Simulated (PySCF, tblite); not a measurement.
# C2H12BP2+: geometry, infrared bands and NMR shifts

Aim: predict the infrared bands and NMR shifts of C2H12BP2+ (`C[PH+](C)[BH2-][PH3+]`).

Programs: tblite 0.8.0 and PySCF 2.14.0, with density-fitted response routines of our own. Each step states its level of theory. These are calculated values for one molecule in the gas phase, unless marked as measured. Atoms count from 0, in the outputs and in this text.

## 1. The starting structure

17 atoms, charge 1, multiplicity 1; geometry from: force field or distance geometry start.

Bonds of the start (Å): C0–P1 1.79, P1–C2 1.81, P1–B3 1.91, B3–P4 1.89, C0–H5 1.10, C0–H6 1.11, C0–H7 1.12, P1–H8 1.43, C2–H9 1.10, C2–H10 1.11, C2–H11 1.11, B3–H12 1.17, B3–H13 1.19, P4–H14 1.40, P4–H15 1.42, P4–H16 1.40.

## 2. Optimising the geometry with GFN2-xTB

Job settings and geometry (Å):

```
{"job": {"kind": "relax", "xc": "GFN2-xTB", "basis": "xTB"}, "charge": 1, "multiplicity": 1}
C     -0.912800     1.741000     0.311600
P     -0.603600    -0.022000     0.422700
C     -1.967400    -1.046300    -0.179300
B      0.825100    -0.389400    -0.788400
P      2.419800    -0.284500     0.218000
H     -0.976600     2.216600     1.305100
H     -1.817700     1.913300    -0.313200
H     -0.056200     2.211800    -0.231200
H     -0.259600    -0.426800     1.753600
H     -2.781900    -1.179000     0.554600
H     -1.533600    -2.053200    -0.377100
H     -2.309200    -0.661800    -1.160700
H      0.794100     0.337600    -1.709500
H      0.704500    -1.512700    -1.156200
H      2.558700    -1.419600     1.033100
H      2.421000     0.900100     0.997900
H      3.488300    -0.313200    -0.690700
```

Run with:

```sh
$ OMP_NUM_THREADS=1 python probes_run.py task.json out
```

The driver reads the jobs from task.json and runs them one after another.

The log of the run:

```text
step      E/eV     max force
  0    -442.23276    1.299
  1    -442.35332    0.943
  2    -442.47237    0.859
  3    -442.54836    0.920
  4    -442.62186    0.522
  5    -442.64989    0.439
  6    -442.67481    0.498
  7    -442.70128    0.519
  8    -442.72390    0.387
  9    -442.74069    0.351
 10    -442.75650    0.389
 11    -442.77318    0.495
 12    -442.78783    0.358
 13    -442.79659    0.218
 14    -442.80199    0.216
 15    -442.80892    0.318
 16    -442.81899    0.398
 17    -442.82959    0.312
 18    -442.83708    0.249
 19    -442.84169    0.147
 20    -442.84573    0.223
 21    -442.85121    0.234
 22    -442.85681    0.199
 23    -442.86061    0.130
 24    -442.86329    0.121
 25    -442.86622    0.156
 26    -442.86949    0.186
 27    -442.87211    0.132
 28    -442.87332    0.055
 29    -442.87380    0.048
 30    -442.87421    0.052
 31    -442.87492    0.078
 32    -442.87592    0.087
 33    -442.87703    0.092
 34    -442.87799    0.071
 35    -442.87893    0.062
 36    -442.88020    0.105
 37    -442.88212    0.145
 38    -442.88448    0.150
 39    -442.88670    0.114
 40    -442.88855    0.119
 41    -442.89041    0.113
 42    -442.89301    0.153
 43    -442.89648    0.199
 44    -442.89961    0.170
 45    -442.90104    0.159
 46    -442.90229    0.155
 47    -442.90411    0.105
 48    -442.90623    0.074
 49    -442.90889    0.150
 50    -442.91181    0.191
 51    -442.91488    0.193
 52    -442.91847    0.150
 53    -442.92209    0.117
 54    -442.92517    0.131
 55    -442.91119    0.490
 56    -442.92827    0.120
 57    -442.92973    0.119
 58    -442.93277    0.216
 59    -442.93444    0.109
 60    -442.93606    0.091
 61    -442.93920    0.072
 62    -442.94057    0.072
 63    -442.94143    0.067
 64    -442.94212    0.060
 65    -442.94298    0.050
 66    -442.94371    0.064
 67    -442.94441    0.056
 68    -442.94488    0.059
 69    -442.94537    0.057
 70    -442.94600    0.054
 71    -442.94657    0.071
 72    -442.94713    0.045
 73    -442.94761    0.042
 74    -442.94830    0.059
 75    -442.94928    0.083
 76    -442.95076    0.093
 77    -442.95223    0.086
 78    -442.95327    0.079
 79    -442.95315    0.187
 80    -442.95482    0.097
 81    -442.95589    0.083
 82    -442.95860    0.078
 83    -442.96016    0.066
 84    -442.96109    0.039
 85    -442.96150    0.043
 86    -442.96202    0.059
 87    -442.96221    0.058
 88    -442.96259    0.038
 89    -442.96272    0.030
 90    -442.96287    0.021
 91    -442.96296    0.020
 92    -442.96323    0.032
 93    -442.96348    0.033
 94    -442.96374    0.037
 95    -442.96390    0.036
 96    -442.96404    0.028
 97    -442.96420    0.024
 98    -442.96436    0.020
 99    -442.96446    0.019
100    -442.96452    0.021
101    -442.96457    0.020
102    -442.96465    0.023
103    -442.96475    0.027
104    -442.96487    0.026
105    -442.96495    0.016
106    -442.96501    0.021
107    -442.96507    0.027
108    -442.96516    0.034
109    -442.96532    0.038
110    -442.96554    0.039
111    -442.96576    0.038
112    -442.96596    0.031
113    -442.96617    0.034
114    -442.96644    0.034
115    -442.96674    0.037
116    -442.96701    0.039
117    -442.96726    0.040
118    -442.96753    0.041
119    -442.96785    0.039
120    -442.96821    0.039
121    -442.96850    0.033
122    -442.96869    0.024
123    -442.96882    0.034
124    -442.96893    0.035
125    -442.96904    0.030
126    -442.96915    0.029
127    -442.96928    0.031
128    -442.96947    0.046
129    -442.96973    0.065
130    -442.97003    0.074
131    -442.97030    0.052
132    -442.97053    0.030
133    -442.97069    0.027
134    -442.97084    0.038
135    -442.97094    0.035
136    -442.97104    0.021
137    -442.97109    0.009
```

Relaxation path: (not every step is listed)

```tsv
step	energy from step 0 (eV)	largest force (eV/Å)
0	0.0000	1.2985
1	-0.1206	0.9430
2	-0.2396	0.8591
3	-0.3156	0.9204
4	-0.3891	0.5221
5	-0.4171	0.4385
6	-0.4420	0.4984
7	-0.4685	0.5188
8	-0.4911	0.3874
20	-0.6130	0.2229
32	-0.6432	0.0867
44	-0.6669	0.1701
56	-0.6955	0.1196
68	-0.7121	0.0591
80	-0.7221	0.0974
92	-0.7305	0.0318
104	-0.7321	0.0262
116	-0.7343	0.0391
128	-0.7367	0.0460
132	-0.7378	0.0299
133	-0.7379	0.0270
134	-0.7381	0.0377
135	-0.7382	0.0347
136	-0.7383	0.0214
137	-0.7383	0.0090
```

Distances of close pairs at the start and the end, largest changes first:

```tsv
bond	before (Å)	after (Å)	change (Å)
P1–H8	1.433	1.387	-0.046
P4–H15	1.418	1.379	-0.039
C0–H7	1.118	1.089	-0.029
B3–P4	1.889	1.918	+0.029
P4–H16	1.403	1.375	-0.028
C0–P1	1.793	1.820	+0.026
P4–H14	1.404	1.379	-0.026
C2–H10	1.114	1.089	-0.025
```

The end geometry stands in the next job.

## 3. Harmonic vibrations with GFN2-xTB

Job settings and geometry (Å):

```
{"job": {"kind": "ir", "xc": "GFN2-xTB", "basis": "xTB"}, "charge": 1, "multiplicity": 1}
C     -0.891988     1.579891     0.562445
P     -0.607261    -0.206255     0.361275
C     -2.157428    -0.890526    -0.284689
B      0.888293    -0.700225    -0.748617
P      2.552327    -0.083773    -0.022075
H     -1.811661     1.757943     1.118328
H     -0.980455     2.037109    -0.423342
H     -0.062204     2.044852     1.092421
H     -0.571383    -0.671979     1.667605
H     -3.000592    -0.599755     0.340919
H     -2.093207    -1.977019    -0.323934
H     -2.314371    -0.516696    -1.296805
H      0.736502    -0.181195    -1.804913
H      0.941032    -1.882786    -0.809428
H      2.944098    -0.523273     1.224598
H      2.774427     1.271269     0.107616
H      3.646872    -0.445551    -0.771314
```

The log of the run:

```text
mode    cm-1     km/mol
  1      48.8      3.71
  2     102.8      2.61
  3     133.3      0.18
  4     154.2      0.10
  5     172.4      0.45
  6     198.8      0.81
  7     215.0      0.90
  8     249.9      0.60
  9     407.4      0.39
 10     445.6      4.15
 11     591.6      0.70
 12     629.8      1.85
 13     660.2      8.32
 14     717.9      2.11
 15     750.5      3.48
 16     777.6     36.19
 17     793.5     11.42
 18     842.9     39.89
 19     921.5     74.46
 20     929.0     15.51
 21     939.1    214.14
 22     954.0     36.07
 23     988.4     39.71
 24    1033.8     51.22
 25    1081.3     12.47
 26    1084.6      6.88
 27    1155.7     14.32
 28    1324.8     23.29
 29    1328.1     15.47
 30    1401.8      7.14
 31    1408.9      5.03
 32    1417.4     15.08
 33    1418.9     11.65
 34    2344.0    142.46
 35    2388.1     47.36
 36    2421.9     80.00
 37    2452.6     55.55
 38    2492.8     31.15
 39    2511.4     39.99
 40    2997.0      4.11
 41    2999.4      3.98
 42    3003.5      1.07
 43    3007.1      1.67
 44    3011.8      1.01
 45    3013.7      2.70
```

The strongest bands and the atoms that carry them (share of the mass-weighted mode):

```tsv
cm⁻¹	km/mol	atoms
922	74.5	H7 15 %, H10 14 %, H5 13 %, H12 13 %
939	214.1	H13 23 %, H8 14 %, H11 11 %
1034	51.2	H16 29 %, H14 23 %, H15 21 %
2344	142.5	H8 97 %
2388	47.4	H15 51 %, H14 38 %
2422	80.0	H14 54 %, H15 42 %
2453	55.5	H16 88 %
2511	40.0	H13 79 %, H12 12 %
```

## 4. Nuclear shieldings: PBE0/pcSseg-1

Settings changed since step 3:

```diff
@@ -1,2 +1,2 @@
-{"job": {"kind": "ir", "xc": "GFN2-xTB", "basis": "xTB"}, "charge": 1, "multiplicity": 1}
+{"job": {"kind": "nmr", "xc": "PBE0", "basis": "pcSseg-1"}, "charge": 1, "multiplicity": 1}
 C     -0.891988     1.579891     0.562445
```

Level: GIAO PBE0/pcSseg-1 NMR shielding, non-relativistic, gas phase.

The log of the run:

```text
coarse grid: 13952 points
cycle   1  E = -790.2438403124  dE =  5.201e-01  |g| = 4.282e-01  |ddm| = 3.421e+00
cycle   2  E = -790.2441263126  dE = -2.860e-04  |g| = 4.252e-01  |ddm| = 9.378e-01
cycle   3  E = -790.2946164191  dE = -5.049e-02  |g| = 2.875e-02  |ddm| = 4.856e-01
cycle   4  E = -790.2947952807  dE = -1.789e-04  |g| = 1.433e-02  |ddm| = 4.094e-02
cycle   5  E = -790.2948477535  dE = -5.247e-05  |g| = 2.696e-03  |ddm| = 1.432e-02
cycle   6  E = -790.2948496807  dE = -1.927e-06  |g| = 6.577e-04  |ddm| = 3.552e-03
final grid: 121944 points
cycle   7  E = -790.3240064484  dE = -3.253e-05  |g| = 7.780e-03  |ddm| = 2.925e-02
cycle   8  E = -790.3240048830  dE =  1.565e-06  |g| = 8.243e-03  |ddm| = 1.299e-02
cycle   9  E = -790.3240223855  dE = -1.750e-05  |g| = 4.024e-04  |ddm| = 6.960e-03
cycle  10  E = -790.3240224311  dE = -4.559e-08  |g| = 1.064e-04  |ddm| = 5.742e-04
cycle  11  E = -790.3240224339  dE = -2.799e-09  |g| = 3.585e-05  |ddm| = 1.612e-04
cycle  12  E = -790.3240224343  dE = -4.334e-10  |g| = 7.395e-06  |ddm| = 5.605e-05
converged SCF energy = -790.3240224343

GIAO shielding tensors (ppm)
atom      isotropic    diamagn.    paramagn.     s11        s22        s33       span
  0 C      179.339     256.552     -77.213    172.241    175.294    190.481     18.240
  1 P      379.659     970.233    -590.575    346.891    381.041    411.044     64.154
  2 C      178.106     254.173     -76.067    165.806    177.487    191.024     25.218
  3 B      150.480     194.158     -43.678    146.033    148.182    157.227     11.194
  4 P      485.269     968.020    -482.751    453.927    471.596    530.283     76.356
  5 H       29.727      29.801      -0.074     24.355     27.015     37.810     13.455
  6 H       30.048      31.405      -1.357     25.811     27.470     36.864     11.054
  7 H       30.249      31.908      -1.658     24.712     28.516     37.521     12.809
  8 H       26.714      31.748      -5.033     23.149     24.057     32.936      9.787
  9 H       29.723      28.811       0.912     24.367     26.967     37.834     13.467
 10 H       29.756      29.269       0.487     24.360     27.064     37.844     13.484
 11 H       29.846      30.175      -0.330     25.269     27.600     36.668     11.399
 12 H       29.926      30.077      -0.151     25.560     29.792     34.428      8.868
 13 H       29.839      29.704       0.135     24.716     29.728     35.073     10.356
 14 H       27.437      28.498      -1.061     22.960     24.086     35.265     12.305
 15 H       27.429      29.048      -1.619     22.676     24.832     34.780     12.104
 16 H       27.023      26.854       0.169     22.388     23.120     35.561     13.173
```

Wall time 56 s (1 thread, shared host).

Shifts follow as δ = σ(reference) − σ, with reference shieldings (ppm) from runs at the same level and on the same kind of geometry: ¹H TMS 31.72, ¹³C TMS 186.9, ³¹P H3PO4 318.4, ¹¹B BF3·OEt2 100.1. The references are single molecules in the gas phase, so shifts against H2O, NH3, PH3, H3PO4 or CFCl3 are not on the usual liquid scales and can be off by tens of ppm. Atoms listed in one row are averaged.

```tsv
atoms	environment	σ (ppm)	δ (ppm)
C0, C2	methyl carbon bonded to P	178.7	8.2
H8	hydrogen on a phosphorus bonded to 2 C, B	26.71	5.00
H14, H15, H16	hydrogen on a phosphorus bonded to B	27.30	4.42
H12, H13	hydrogen on a boron bonded to 2 P	29.88	1.83
H5, H6, H7, H9, H10, H11	hydrogen on a methyl carbon bonded to P	29.89	1.83
P1	phosphorus bonded to 2 C, B, H	379.7	-61.3
P4	phosphorus bonded to B, 3 H	485.3	-166.9
B3	boron bonded to 2 P, 2 H	150.5	-50.4
```

The run also stored atomic charges by several schemes (e):

```tsv
atoms	Mulliken	IAO	Hirshfeld	ESP fit
C0, C2	-0.47	-0.63	-0.13	-0.61
P1	0.25	0.93	0.39	0.61
B3	-0.40	-0.69	-0.10	-0.22
P4	0.12	0.60	0.37	0.24
```

Mayer bond orders: C0–P1 1.02, P1–C2 1.06, P1–B3 0.86, B3–P4 0.84.

## 5. Outcome

| quantity | value |
| --- | --- |
| strongest single infrared mode (GFN2-xTB) | 939 cm⁻¹, 214 km/mol |
| zero-point energy (GFN2-xTB) | 82.8 kcal/mol |
| ¹³C shifts against TMS (PBE0/pcSseg-1, means over atoms taken as alike) | 8.2 ppm |
| ¹H shifts against TMS (PBE0/pcSseg-1, means over atoms taken as alike) | 5.00, 4.42, 1.83, 1.83 ppm |
| ³¹P shifts against H3PO4 (PBE0/pcSseg-1) | -61.3, -166.9 ppm |
| ¹¹B shifts against BF3·OEt2 (PBE0/pcSseg-1) | -50.4 ppm |

**Reading.** Relaxing lowered the energy by 0.738 eV in 137 steps; the close pair that moved most is P1–H8, from 1.433 to 1.387 Å. No mode is imaginary among the 45: a minimum at this level. The strongest single mode, at 939 cm⁻¹, has its largest shares on H13, H8 and H11 (the list is cut at 3 atoms). Unscaled tight-binding wavenumbers are off by several per cent, some by more. Its intensities can rank the bands wrongly. At PBE0/pcSseg-1: Shielding is most anisotropic at P4 (span 76 ppm, paramagnetic term -483 ppm).
